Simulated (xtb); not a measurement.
# Si2NH7O2 (SMILES O[SiH2]N[SiH2]O), step by step, part 2 of 2

xtb 6.7.1 later snapshot. Earlier steps stand in the parts before.

### 4 Vibrational wavenumbers at GFN2-xTB (O1, O5 given mass 17.99916 u) (run 3)

detailed.inp reads:

```
$hess
   isotope: 1,17.99916
   isotope: 5,17.99916
$end
```

geom.xyz reads:

```xyz
12

O     -1.43366400    -0.40162400    -1.84941700
Si    -1.36607100    -1.07821800    -0.37799100
N      0.07175400    -0.55732000     0.43034300
Si     0.81023700     0.99461700     0.35914600
O      2.00622100     0.85244200     1.45655600
H     -0.66094200    -0.38622600    -2.40723900
H     -1.26746600    -2.53819500    -0.43469100
H     -2.60673400    -0.58863000     0.21046800
H      0.36739100    -1.11925700     1.21070900
H     -0.08541300     2.09218900     0.72887600
H      1.36810200     1.21392200    -0.97987300
H      2.61428500     1.57119900     1.59231400
```

The run is started by

```
$ xtb geom.xyz --input detailed.inp --hess -c 0 --gfn 2 | tee out.txt
```

Output (excerpt; [...] marks lines left out):

```text
* xtb version 6.7.1
[...]
          :  # basis functions                  39          :
[...]
          :  # electrons                        32          :
[...]
          :  Hamiltonian                  GFN2-xTB          :
[...]
          :  net charge                          0          :
          :  unpaired electrons                  0          :
[...]
   *** convergence criteria satisfied after 12 iterations ***
[...]
         ::                     SUMMARY                     ::
         :::::::::::::::::::::::::::::::::::::::::::::::::::::
         :: total energy             -18.235124264984 Eh    ::
         :: gradient norm              0.000029272778 Eh/a0 ::
         :: HOMO-LUMO gap              5.681512779986 eV    ::
         ::.................................................::
         :: SCC energy               -18.385901896691 Eh    ::
         :: -> isotropic ES            0.087565682070 Eh    ::
         :: -> anisotropic ES          0.004188442165 Eh    ::
         :: -> anisotropic XC         -0.002132679787 Eh    ::
         :: -> dispersion             -0.007727352310 Eh    ::
         :: repulsion energy           0.150777631707 Eh    ::
         :: add. restraining           0.000000000000 Eh    ::
         :: total charge               0.000000000000 e     ::
         :::::::::::::::::::::::::::::::::::::::::::::::::::::
[...]
        16        2.0000           -0.3710756             -10.0975 (HOMO)
        17                         -0.1622822              -4.4159 (LUMO)
[...]
molecular dipole:
                 x           y           z       tot (Debye)
 q only:        0.412       0.213      -0.063
   full:        0.705       0.311       0.034       1.961
molecular quadrupole (traceless):
[...]
          | TOTAL ENERGY              -18.235124265108 Eh   |
          | TOTAL ENTHALPY            -18.149696195384 Eh   |
          | TOTAL FREE ENERGY         -18.192765577355 Eh   |
          | GRADIENT NORM               0.000029153909 Eh/α |
[...]
```

Standard error:

```text
normal termination of xtb
```

It also wrote vibspectrum:

```text
$vibrational spectrum
#  mode     symmetry     wave number   IR intensity    selection rules
#                         cm**(-1)      (km*mol⁻¹)        IR
     1                      -0.00         0.00000          -
     2                       0.00         0.00000          -
     3                       0.00         0.00000          -
     4                       0.00         0.00000          -
     5                       0.00         0.00000          -
     6                       0.00         0.00000          -
     7        a             41.96         0.68841         YES
     8        a             78.39         0.72900         YES
     9        a            118.74         3.47818         YES
    10        a            198.87        11.42634         YES
    11        a            248.24        64.32756         YES
    12        a            266.00        96.89008         YES
    13        a            323.88       102.47022         YES
    14        a            367.70        80.52061         YES
    15        a            540.01        37.14320         YES
    16        a            562.38       241.84916         YES
    17        a            587.83        18.34327         YES
    18        a            611.96        24.52354         YES
    19        a            685.36       100.92404         YES
    20        a            749.52       202.21141         YES
    21        a            760.14       230.69449         YES
    22        a            795.08       180.40836         YES
    23        a            803.35        41.47466         YES
    24        a            816.68       142.29614         YES
    25        a            840.66       487.67871         YES
    26        a            863.85        61.73291         YES
    27        a            894.36       415.06989         YES
    28        a           1000.51       188.54412         YES
    29        a           1194.94       380.76034         YES
    30        a           2196.61       435.24644         YES
    31        a           2232.40       357.47738         YES
    32        a           2251.17       248.65289         YES
    33        a           2298.00       291.55936         YES
    34        a           3497.37         0.77992         YES
    35        a           3662.89         8.38241         YES
    36        a           3696.61        12.40938         YES
$end
```

It took 0.36 s on 1 thread of Arm Neoverse V1, shared host.

### 5 The harmonic vibrations at GFN2-xTB (O5 given mass 16.99913 u) (run 4)

xtb.inp reads:

```
$hess
   isotope: 5,16.99913
$end
```

geom.xyz reads:

```xyz
12

O     -1.433664    -0.401624    -1.849417
Si    -1.366071    -1.078218    -0.377991
N      0.071754    -0.557320     0.430343
Si     0.810237     0.994617     0.359146
O      2.006221     0.852442     1.456556
H     -0.660942    -0.386226    -2.407239
H     -1.267466    -2.538195    -0.434691
H     -2.606734    -0.588630     0.210468
H      0.367391    -1.119257     1.210709
H     -0.085413     2.092189     0.728876
H      1.368102     1.213922    -0.979873
H      2.614285     1.571199     1.592314
```

The run is started by

```
$ xtb geom.xyz --hess -c 0 -I xtb.inp > geom.out 2> xtb.err
```

Output (excerpt; [...] marks lines left out):

```text
* xtb version 6.7.1
[...]
          :  # basis functions                  39          :
[...]
          :  # electrons                        32          :
[...]
          :  Hamiltonian                  GFN2-xTB          :
[...]
          :  net charge                          0          :
          :  unpaired electrons                  0          :
[...]
   *** convergence criteria satisfied after 12 iterations ***
[...]
         ::                     SUMMARY                     ::
         :::::::::::::::::::::::::::::::::::::::::::::::::::::
         :: total energy             -18.235124264984 Eh    ::
         :: gradient norm              0.000029272778 Eh/a0 ::
         :: HOMO-LUMO gap              5.681512779986 eV    ::
         ::.................................................::
         :: SCC energy               -18.385901896691 Eh    ::
         :: -> isotropic ES            0.087565682070 Eh    ::
         :: -> anisotropic ES          0.004188442165 Eh    ::
         :: -> anisotropic XC         -0.002132679787 Eh    ::
         :: -> dispersion             -0.007727352310 Eh    ::
         :: repulsion energy           0.150777631707 Eh    ::
         :: add. restraining           0.000000000000 Eh    ::
         :: total charge               0.000000000000 e     ::
         :::::::::::::::::::::::::::::::::::::::::::::::::::::
[...]
        16        2.0000           -0.3710756             -10.0975 (HOMO)
        17                         -0.1622822              -4.4159 (LUMO)
[...]
molecular dipole:
                 x           y           z       tot (Debye)
 q only:        0.412       0.213      -0.063
   full:        0.705       0.311       0.034       1.961
molecular quadrupole (traceless):
[...]
          | TOTAL ENERGY              -18.235124265108 Eh   |
          | TOTAL ENTHALPY            -18.149531509623 Eh   |
          | TOTAL FREE ENERGY         -18.192428645647 Eh   |
          | GRADIENT NORM               0.000029153909 Eh/α |
[...]
```

Standard error:

```text
normal termination of xtb
```

It took 0.36 s on 1 thread of Arm Neoverse V1, shared host.

### 6 Results

The summary covers parts 1 to 2.

| quantity | value |
| --- | --- |
| run 1, GFN2-xTB: total energy at the end | -18.23512 Eh |
| run 1, GFN2-xTB: dipole moment | 1.96 D |
| run 1, GFN2-xTB: HOMO energy | -10.10 eV |
| run 1, GFN2-xTB: LUMO energy | -4.42 eV |
| run 1, GFN2-xTB: HOMO–LUMO gap | 5.68 eV |
| run 1, GFN2-xTB: dispersion energy | -20.29 kJ/mol |
| run 1, GFN2-xTB: mean polarisability (D4 model) | 78.7 bohr³ |
| run 2, GFN2-xTB: lowest harmonic wavenumber | 43 cm⁻¹ |
| run 2, GFN2-xTB: highest harmonic wavenumber | 3709 cm⁻¹ |
| run 2, GFN2-xTB: zero-point energy | 199.2 kJ/mol |
| run 3, GFN2-xTB: lowest harmonic wavenumber | 42 cm⁻¹ |
| run 3, GFN2-xTB: highest harmonic wavenumber | 3697 cm⁻¹ |
| run 3, GFN2-xTB: zero-point energy | 198.5 kJ/mol |
| run 4, GFN2-xTB: highest harmonic wavenumber | 3702 cm⁻¹ |
| run 4, GFN2-xTB: zero-point energy | 199.0 kJ/mol |

The optimisation (run 1, GFN2-xTB) took 54 steps and changed the energy by -0.204 eV. All 30 modes (run 2, GFN2-xTB) are real, so the shape is a minimum at this level. All 30 modes (run 3, GFN2-xTB) are real, so the shape is a minimum at this level. All 30 modes (run 4, GFN2-xTB) are real, so the shape is a minimum at this level.
